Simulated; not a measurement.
**LaPb3 (AuCu3 type): how the settings move a single-point run**

How sensitive is a single-point run of LaPb3 (AuCu3 type) to its settings? A reference run comes first, then five runs with altered input.

Computed with an electronic-structure code (reference: DFT PBE, spin-orbit coupling, plane waves, PAW, unless a step's input says otherwise).

1 further run of the same task is left out (set aside as unsound or not needed). Runs told in other sessions of the task aren't counted.

**1. Starting point**

Symmetry: Pm-3m, No. 221, cubic system. Conventional cell: a = 4.977 Å, b = 4.977 Å, c = 4.977 Å, α = 90.00°, β = 90.00°, γ = 90.00°. Around La (site symmetry m-3m) lie 12 Pb at 3.52 Å. Pb (site symmetry 4/mmm) is surrounded by 4 La at 3.52 Å and 8 Pb at 3.52 Å.

Coordinates:

```
La Pb
1.0
     4.97679    0.00000    0.00000
     0.00000    4.97679    0.00000
     0.00000    0.00000    4.97679
La Pb
1 3
Cartesian
  0.0000 0.0000 0.0000
  0.0000 2.4884 2.4884
  2.4884 2.4884 0.0000
  2.4884 0.0000 2.4884
```

**2. Reference**

File input.yaml:

```yaml
crystal:
  lattice:
    - [4.9767867908, 0.0, 0.0]
    - [0.0, 4.9767867908, 0.0]
    - [0.0, 0.0, 4.9767867908]
  atoms:
    - { symbol: La, position: [0.0, 0.0, 0.0] }
    - { symbol: Pb, position: [0.0, 0.5, 0.5] }
    - { symbol: Pb, position: [0.5, 0.5, 0.0] }
    - { symbol: Pb, position: [0.5, 0.0, 0.5] }
basis:
  ecutwfc: 420
  ecutrho_ratio: 4
kpoints:
  mp_grid: { grid: [8, 8, 8] }
hamiltonian:
  xc: pbe
scf:
  occupations: { method: gaussian, width: 0.05 }
output:
  forces: true
  stress: true
  eigenvalues: true
  populations: true
  hubbard: { sites: [{ species: La, l: f }] }
magnetization:
  noncollinear: true
  spin_orbit: true
```

Run with:

```bash
$ dft run input.yaml --threads 4 --pin off --max-ram 7168MiB --backend cpu --events-out ev --progress --plain --runs-dir out
```

Excerpt of the output:

```text
[...]
Basis set: ecut = 420 eV, 2469 PW (Γ), exchange–correlation on 72×72×72 points (8 copies of the dense FFT grid, shifted against one another)
[...]
Magnetic group: BNS 221.93 (UNI 1595), of the structure as read, at distance tolerance 5.0e-5 Å
k-points: 35 of 512
[...]
SCF iter   1: F=—  HF=-42097.165960 eV  |F-HF|=—  |Δ(HF+E_count)|=         —  Δρ=1.65e-1  dr2=7.06e1  dr2_m=0.00e0 (ungated)  ethr=3.10e-3  |M|=0.00e0 ∫|m|=0.00e0 μB  |m|>n=0.0e0 m-floor=0.0e0 τ_xc=0.0e0  β_m=0.30  ⟨swp⟩=5.7  Hψ=5817  notcnv=0
preconditioner: auto → Kerker (q_TF=auto, 2.370 Å⁻¹)  [metal: Δε(μ)=0.004 eV  Ē_g=11.170 eV  σ=0.050 eV  W_gap=0.04  n_scr=26 (ndim 8)  ℏωp=23.9 eV  f_vac=0.000  D(μ)=33.74/eV (n_scr^D=738)]
[...]
SCF iter   2: F=—  HF=-42093.984260 eV  |F-HF|=—  |Δ(HF+E_count)|=    3.18e0  Δρ=4.69e-2  dr2=2.98e0  dr2_m=0.00e0 (ungated)  ethr=3.10e-3  |M|=0.00e0 ∫|m|=0.00e0 μB  |m|>n=0.0e0 m-floor=0.0e0 τ_xc=0.0e0  β_m=0.28  ⟨swp⟩=12.0  Hψ=4478  notcnv=0  defer=106
[...]
SCF iter  10: F=—  HF=-42092.644659 eV  |F-HF|=—  |Δ(HF+E_count)|=   2.79e-6  Δρ=2.11e-5  dr2=8.98e-7  dr2_m=0.00e0 (ungated)  ethr=8.38e-9  |M|=0.00e0 ∫|m|=0.00e0 μB  |m|>n=0.0e0 m-floor=0.0e0 τ_xc=0.0e0  β_m=0.99  ⟨swp⟩=2.2  Hψ=1950  notcnv=0  defer=214
SCF iter  11: F=-42092.644659 eV  HF=-42092.644659 eV  |F-HF|=8.03e-8  |Δ(HF+E_count)|=   2.23e-7  Δρ=7.23e-6  dr2=8.61e-8  dr2_m=0.00e0 (ungated)  ethr=1.89e-10  |M|=0.00e0 ∫|m|=0.00e0 μB  |m|>n=0.0e0 m-floor=0.0e0 τ_xc=0.0e0  ⟨swp⟩=20.2  Hψ=8575  notcnv=0
[...]
SCF converged after 11 iterations
Magnetization: |M| = 0.0000 μB,  M = (+0.0000, +0.0000, +0.0000) μB
[...]
Free energy (F): -42092.644659 eV
[...]
E sigma→0 (E₀):  -42092.642283 eV
[...]
Fermi energy:    11.304977 eV
[...]
  P = ⅓ Tr σ = 0.0001 GPa (0.001 kbar)
[...]
```

Wall time 26 s (4 threads of Arm Neoverse V2, shared host); peak memory 1.1 GiB.

**3. Changing settings: ecutwfc 44.1 Ry, basis.precision f64, eigensolver.kind davidson**

Edit input.yaml of step 2 so:

```diff
@@ -11,4 +11,5 @@
 basis:
-  ecutwfc: 420
+  ecutwfc: "44.1 Ry"
   ecutrho_ratio: 4
+  precision: f64
 kpoints:
@@ -19,2 +20,3 @@
   occupations: { method: gaussian, width: 0.05 }
+  eigensolver: { kind: davidson }
 output:
@@ -22,5 +24,2 @@
   stress: true
-  eigenvalues: true
-  populations: true
-  hubbard: { sites: [{ species: La, l: f }] }
 magnetization:
```

Run with:

```bash
$ dft run input.yaml --threads 4 --pin off --max-ram 7168MiB --backend cpu --events-out ev --progress --plain --runs-dir out
```

Output, cut to the lines that bear on the results:

```text
Warning: RAYON_NUM_THREADS=4 ignored (pool sized by the plan → 4); use --threads N
[...]
Pseudopotentials: kind: paw_fr
Pseudopotential: La, paw_fr, valence charge 11, recommended cutoff 420 eV (normal), La.paw#standard-fr
Pseudopotential: Pb, paw_fr, valence charge 14, recommended cutoff 420 eV (normal), Pb.paw#standard-fr
Functional definition: PBE
[...]
non-collinear run that drives no moment, with spin-orbit: no starting moment large enough to seed its density (crystal.atoms[].spin), no starting occupations that ask for one, no magnetisation constraint and no magnetic field, so the semilocal B_xc is pinned to zero
Crystal: 4 atoms, lattice volume = 123.267 Å³
Basis set: ecut = 600.0110667240353 eV, 4067 PW (Γ), exchange–correlation on 80×80×80 points (8 copies of the dense FFT grid, shifted against one another)
Bands: 64, of which v1, the nominal top of the filled ones, is band 53 counted from 1 (52 counted from 0)
Symmetry: 48 space group operations + 48 with time reversal
Magnetic group: BNS 221.93 (UNI 1595), of the structure as read, at distance tolerance 5.0e-5 Å
k-points: 35 of 512
Projection manifold: j_resolved (fully-relativistic pseudo-atomic orbitals)
[...]
SCF iter   1: F=—  HF=-42097.056491 eV  |F-HF|=—  |Δ(HF+E_count)|=         —  Δρ=1.66e-1  dr2=7.12e1  dr2_m=0.00e0 (ungated)  ethr=1.00e-1  |M|=0.00e0 ∫|m|=0.00e0 μB  |m|>n=0.0e0 m-floor=0.0e0 τ_xc=0.0e0  β_m=0.30  ⟨swp⟩=3.0  Hψ=8372  notcnv=0
[...]
spin=Noncollinear: Kerker preconditioning applied to the charge; magnetization (m_x, m_y, m_z) channels mix plain (no charge-response kernel on spin).
[...]
SCF iter  12: F=-42092.647162 eV  HF=-42092.647162 eV  |F-HF|=6.53e-8  |Δ(HF+E_count)|=   3.08e-8  Δρ=4.26e-6  dr2=7.18e-8  dr2_m=0.00e0 (ungated)  ethr=7.33e-10  |M|=0.00e0 ∫|m|=0.00e0 μB  |m|>n=0.0e0 m-floor=0.0e0 τ_xc=0.0e0  ⟨swp⟩=5.7  Hψ=5138  notcnv=0  defer=8
[...]
SCF converged after 12 iterations
Magnetization: |M| = 0.0000 μB,  M = (+0.0000, +0.0000, +0.0000) μB
Absolute magnetization: 0.0000 μB (∫|m|)
  site 0: m = (+0.0000, +0.0000, +0.0000) μB, |m| = 0.0000 μB  (R = 1.45 Å)
  site 1: m = (+0.0000, +0.0000, +0.0000) μB, |m| = 0.0000 μB  (R = 1.45 Å)
  site 2: m = (+0.0000, +0.0000, +0.0000) μB, |m| = 0.0000 μB  (R = 1.45 Å)
  site 3: m = (+0.0000, +0.0000, +0.0000) μB, |m| = 0.0000 μB  (R = 1.45 Å)
Free energy (F): -42092.647162 eV
[...]
E sigma→0 (E₀):  -42092.644786 eV
Entropy (-TS):   -0.004753 eV (-1.188 meV/atom)
Fermi energy:    11.304888 eV
[...]
--- Forces (eV/Å), atoms counted from 1 ---
  atom   1  La    -0.00000000    -0.00000000    -0.00000000
  atom   2  Pb     0.00000000     0.00000000     0.00000000
  atom   3  Pb     0.00000000     0.00000000    -0.00000000
  atom   4  Pb     0.00000000    -0.00000000     0.00000000
[...]
--- Stress (GPa, compression-positive) ---
        0.000377      -0.000000       0.000000
        0.000000       0.000377       0.000000
        0.000000       0.000000       0.000377
  P = ⅓ Tr σ = 0.0004 GPa (0.004 kbar)
```

Wall time 74 s (4 threads of Arm Neoverse V2, shared host); peak memory 1.4 GiB.

Changing the cutoff, arithmetic precision and solver moves the energy by -0.6 meV/atom. More plane waves (600.011 against 420 eV) lower the energy, so the reference carries at least that much basis error. Cost: 12 SCF cycles against 11, 74 s against 26 s.

**4. The same system, input altered**

Edit input.yaml of step 2 so:

```diff
@@ -14,3 +14,3 @@
 kpoints:
-  mp_grid: { grid: [8, 8, 8] }
+  mp_grid: { grid: [12, 12, 12] }
 hamiltonian:
@@ -18,3 +18,4 @@
 scf:
-  occupations: { method: gaussian, width: 0.05 }
+  occupations: { method: tetrahedron_uncorrected }
+  algorithm: direct_min
 output:
@@ -22,5 +23,2 @@
   stress: true
-  eigenvalues: true
-  populations: true
-  hubbard: { sites: [{ species: La, l: f }] }
 magnetization:
```

Run with:

```bash
$ dft run input.yaml --threads 4 --pin off --max-ram 7168MiB --backend cpu --events-out ev --progress --plain --runs-dir out
```

Output:

```text
Error: inconsistent input (scf.algorithm, scf.occupations.method): direct minimisation with tetrahedron occupations — the free energy that is minimised is that of smeared or fixed occupations, and a tetrahedron fill has neither; use a smearing scheme or fixed occupations, or the default algorithm without scf.convergence.dm_fallback
```

It took 0.02 s on 4 threads of Arm Neoverse V2, shared host; peak memory 0.032 GiB.

**5. Reading the log**

The program refused the input before any cycle. The line that matters: «inconsistent input (scf.algorithm, scf.occupations.method): direct minimisation with tetrahedron occupations — the free energy that is minimised is that of smeared or fixed occupations, and a tetrahedron fill has neither ...»

In the input, scf.occupations.method is tetrahedron_uncorrected; scf.algorithm is direct_min. Each setting is valid alone, but not together.


**6. Changing settings: n_extra_bands 4, accuracy low**

Edit input.yaml of step 2 so:

```diff
@@ -19,2 +19,3 @@
   occupations: { method: gaussian, width: 0.05 }
+  n_extra_bands: 4
 output:
@@ -22,5 +23,6 @@
   stress: true
-  eigenvalues: true
-  populations: true
-  hubbard: { sites: [{ species: La, l: f }] }
+  write_density: true
+  write_potential: true
+  elf: true
+  volumetric_format: npy
 magnetization:
@@ -28 +30,2 @@
   spin_orbit: true
+accuracy: low
```

Run with:

```bash
$ dft run input.yaml --threads 4 --pin off --max-ram 7168MiB --backend cpu --events-out ev --progress --plain --runs-dir out
```

Output, cut to the lines that bear on the results:

```text
Warning: RAYON_NUM_THREADS=4 ignored (pool sized by the plan → 4); use --threads N
scf.n_extra_bands = 4 over 53 filled bands (N_el = 53.0): the run solves 57 bands
[...]
[... 4 set-up lines as earlier in the session ...]
[...]
non-collinear run that drives no moment, with spin-orbit: no starting moment large enough to seed its density (crystal.atoms[].spin), no starting occupations that ask for one, no magnetisation constraint and no magnetic field, so the semilocal B_xc is pinned to zero
Crystal: 4 atoms, lattice volume = 123.267 Å³
Basis set: ecut = 420 eV, 2469 PW (Γ), exchange–correlation on 72×72×72 points (8 copies of the dense FFT grid, shifted against one another)
[...]
Absolute magnetization: 0.0000 μB (∫|m|)
  site 0: m = (+0.0000, +0.0000, +0.0000) μB, |m| = 0.0000 μB  (R = 1.45 Å)
  site 1: m = (+0.0000, +0.0000, +0.0000) μB, |m| = 0.0000 μB  (R = 1.45 Å)
  site 2: m = (+0.0000, +0.0000, +0.0000) μB, |m| = 0.0000 μB  (R = 1.45 Å)
  site 3: m = (+0.0000, +0.0000, +0.0000) μB, |m| = 0.0000 μB  (R = 1.45 Å)
Free energy (F): -42092.644659 eV
[...]
E sigma→0 (E₀):  -42092.642283 eV
Entropy (-TS):   -0.004752 eV (-1.188 meV/atom)
Fermi energy:    11.304947 eV
[...]
--- Forces (eV/Å), atoms counted from 1 ---
  atom   1  La     0.00000000    -0.00000000     0.00000000
  atom   2  Pb    -0.00000000    -0.00000000     0.00000000
  atom   3  Pb     0.00000000     0.00000000     0.00000000
  atom   4  Pb     0.00000000     0.00000000     0.00000000
[...]
--- Stress (GPa, compression-positive) ---
        0.000119      -0.000000       0.000000
        0.000000       0.000119       0.000000
        0.000000       0.000000       0.000119
  P = ⅓ Tr σ = 0.0001 GPa (0.001 kbar)
--- Band table (eV; the first three rows and the last of 35) ---
[...]
```

Wall time 38 s (4 threads of Arm Neoverse V2, shared host); peak memory 1.3 GiB.

Changing the band count and accuracy level leaves the energy as it was (0.0 meV/atom).

**7. Variant: hubbard.sites [{species: La, l: f, u_eff: 2.0}], hubbard.double_counting fll, scf.algorithm direct_min**

Edit input.yaml of step 2 so:

```diff
@@ -17,4 +17,6 @@
   xc: pbe
+  hubbard: { sites: [{ species: La, l: f, u_eff: 2.0 }], double_counting: fll }
 scf:
   occupations: { method: gaussian, width: 0.05 }
+  algorithm: direct_min
 output:
@@ -22,5 +24,2 @@
   stress: true
-  eigenvalues: true
-  populations: true
-  hubbard: { sites: [{ species: La, l: f }] }
 magnetization:
```

Run with:

```bash
$ dft run input.yaml --threads 4 --pin off --max-ram 7168MiB --backend cpu --events-out ev --progress --plain --runs-dir out
```

Output, cut to the lines that bear on the results:

```text
Warning: RAYON_NUM_THREADS=4 ignored (pool sized by the plan → 4); use --threads N
La: projections on atomic orbitals take those of the free atom [Kr 4d10] 4f0 5s2 5p6 5d1 6s2, of charge +0.00 (hamiltonian.pseudopotentials.projection_atoms); the dataset's partial waves leave at most 8.5e-6 of an orbital's norm unspanned inside its sphere
Pb: projections on atomic orbitals take those of the free atom [Xe 4f14] 5d10 6s2 6p2, of charge +0.00 (hamiltonian.pseudopotentials.projection_atoms); the dataset's partial waves leave at most 4.5e-6 of an orbital's norm unspanned inside its sphere
[...]
[... 4 set-up lines as earlier in the session ...]
[...]
  site 3: m = (+0.0000, +0.0000, +0.0000) μB, |m| = 0.0000 μB  (R = 1.45 Å)
Free energy (F): -42092.490826 eV
[...]
E sigma→0 (E₀):  -42092.488604 eV
Entropy (-TS):   -0.004445 eV (-1.111 meV/atom)
Fermi energy:    11.340367 eV
[...]
--- Hubbard shell moments (per corrected site; Tr N, ν in electrons; μ in μ_B) ---
  shell 0: Tr N=0.1220  μ_S=(+0.0000, -0.0000, +0.0000)  μ_L=(-0.0000, -0.0000, +0.0000)  μ=(-0.0000, -0.0000, +0.0000)  ν=0.0046 (axis n/a)
--- Forces (eV/Å), atoms counted from 1 ---
  atom   1  La     0.00000000     0.00000000    -0.00000000
  atom   2  Pb    -0.00000000    -0.00000000     0.00000000
  atom   3  Pb    -0.00000000    -0.00000000     0.00000000
  atom   4  Pb    -0.00000000     0.00000000     0.00000000
[...]
--- Stress (GPa, compression-positive) ---
        0.270060      -0.000000       0.000000
        0.000000       0.270060       0.000000
        0.000000       0.000000       0.270060
  P = ⅓ Tr σ = 0.2701 GPa (2.701 kbar)
--- Band table (eV; the first three rows and the last of 35) ---
[...]
Occupation matrices written to <dir>
```

Run time: 1.8 min. Hardware: 4 threads of Arm Neoverse V2, shared host; peak memory 2.1 GiB.

Changing the Hubbard U, double counting of the Hubbard term and solver moves the energy by +38.5 meV/atom. The U term adds an energy of its own, so the shift says nothing about which run is better. Cost: 8 SCF cycles against 11, 1.8 min against 26 s.

**8. Changed: xc_grid 4, occupations.method cold, occupations.width 0.15**

Edit input.yaml of step 2 so:

```diff
@@ -13,2 +13,3 @@
   ecutrho_ratio: 4
+  xc_grid: 4
 kpoints:
@@ -18,3 +19,3 @@
 scf:
-  occupations: { method: gaussian, width: 0.05 }
+  occupations: { method: cold, width: 0.15 }
 output:
@@ -22,5 +23,6 @@
   stress: true
-  eigenvalues: true
-  populations: true
-  hubbard: { sites: [{ species: La, l: f }] }
+  write_density: true
+  write_potential: true
+  elf: true
+  volumetric_format: npy
 magnetization:
```

Run with:

```bash
$ dft run input.yaml --threads 4 --pin off --max-ram 7168MiB --backend cpu --events-out ev --progress --plain --runs-dir out
```

Output, cut to the lines that bear on the results:

```text
Warning: RAYON_NUM_THREADS=4 ignored (pool sized by the plan → 4); use --threads N
[...]
[... 4 set-up lines as earlier in the session ...]
[...]
non-collinear run that drives no moment, with spin-orbit: no starting moment large enough to seed its density (crystal.atoms[].spin), no starting occupations that ask for one, no magnetisation constraint and no magnetic field, so the semilocal B_xc is pinned to zero
Crystal: 4 atoms, lattice volume = 123.267 Å³
Basis set: ecut = 420 eV, 2469 PW (Γ), exchange–correlation on 144×144×144 points (64 copies of the dense FFT grid, shifted against one another)
Bands: 64, of which v1, the nominal top of the filled ones, is band 53 counted from 1 (52 counted from 0)
[...]
Absolute magnetization: 0.0000 μB (∫|m|)
  site 0: m = (+0.0000, +0.0000, +0.0000) μB, |m| = 0.0000 μB  (R = 1.45 Å)
  site 1: m = (+0.0000, +0.0000, +0.0000) μB, |m| = 0.0000 μB  (R = 1.45 Å)
  site 2: m = (+0.0000, +0.0000, +0.0000) μB, |m| = 0.0000 μB  (R = 1.45 Å)
  site 3: m = (+0.0000, +0.0000, +0.0000) μB, |m| = 0.0000 μB  (R = 1.45 Å)
Free energy (F): -42092.642676 eV
[...]
E sigma→0 (E₀):  -42092.641938 eV
Entropy (-TS):   -0.002213 eV (-0.553 meV/atom)
Fermi energy:    11.318500 eV
[...]
--- Forces (eV/Å), atoms counted from 1 ---
  atom   1  La    -0.00000000     0.00000000    -0.00000000
  atom   2  Pb     0.00000000     0.00000000     0.00000000
  atom   3  Pb     0.00000000    -0.00000000    -0.00000000
  atom   4  Pb     0.00000000    -0.00000000     0.00000000
[...]
--- Stress (GPa, compression-positive) ---
       -0.013130      -0.000000       0.000000
        0.000000      -0.013130       0.000000
       -0.000000       0.000000      -0.013130
  P = ⅓ Tr σ = -0.0131 GPa (-0.131 kbar)
--- Band table (eV; the first three rows and the last of 35) ---
[...]
```

Run time: 29 s. Hardware: 4 threads of Arm Neoverse V2, shared host; peak memory 1.3 GiB.

Changing the numerical grids and smearing leaves the energy as it was (+0.1 meV/atom).

**9. Side by side**

| run | ending | energy change | pressure (GPa) | gap (eV) | force (eV/Å) | cycles | time |
| --- | --- | --- | --- | --- | --- | --- | --- |
| reference | converged | 0 | 0.0 | 0.00 | 0.00 | 11 | 26 s |
| 1: ecutwfc 44.1 Ry, basis.precision f64, eigensolver.kind davidson | converged | -0.6 meV/atom | 0.0 | 0.00 | 0.00 | 12 | 74 s |
| 2: mp_grid.grid [12, 12, 12], occupations.method tetrahedron_uncorrected, scf.algorithm direct_min, width left out | refused | - | - | - | - | - | 0.02 s |
| 3: n_extra_bands 4, accuracy low | converged | 0.0 meV/atom | 0.0 | 0.00 | 0.00 | 12 | 38 s |
| 4: hubbard.sites [{species: La, l: f, u_eff: 2.0}], hubbard.double_counting fll, scf.algorithm direct_min | converged | +38.5 meV/atom (Hubbard term changed: no physical gain or loss) | 0.3 | 0.00 | 0.00 | 8 | 1.8 min |
| 5: xc_grid 4, occupations.method cold, occupations.width 0.15 | converged | +0.1 meV/atom (σ→0) | 0.0 | 0.00 | 0.00 | 10 | 29 s |

Times don't compare one to one where runs were asked for different outputs or read a saved state (see the inputs); cycles may leave out searches for a lower state.

Residual by cycle in the longest SCF loop of each run; runs are numbered as in the table. The quantity is the density residual dr2, in eV.

| cycle | reference | run 1 | run 3 | run 4 | run 5 |
| --- | --- | --- | --- | --- | --- |
| 1 | 70.6 | 71.2 | 70.6 | 20.8 | 71.4 |
| 2 | 2.98 | 3.07 | 2.99 | 55 | 3 |
| 3 | 1.92 | 2.05 | 1.92 | 12.3 | 1.93 |
| 4 | 0.363 | 0.348 | 0.369 | 0.0397 | 0.37 |
| 5 | 0.313 | 0.251 | 0.317 | 1.0e-4 | 0.336 |
| 6 | 0.0293 | 0.0427 | 0.0265 | 6.7e-6 | 0.0316 |
| 7 | 0.00176 | 6.3e-4 | 0.00163 | 5.2e-7 | 0.00215 |
| 8 | 4.4e-6 | 4.1e-5 | 9.2e-6 | 7.4e-9 | 3.1e-5 |
| 9 | 9.9e-6 | 1.6e-4 | 5.7e-6 | - | 7.0e-7 |
| 10 | 9.0e-7 | 6.5e-6 | 1.3e-6 | - | 1.9e-8 |
| 11 | 8.6e-8 | 3.9e-7 | 2.2e-7 | - | - |
| 12 | - | 7.2e-8 | 4.2e-9 | - | - |

What this shows: A changed U is a change of model: its shifts are not errors of convergence. 1 of the 5 altered inputs did not end normally.
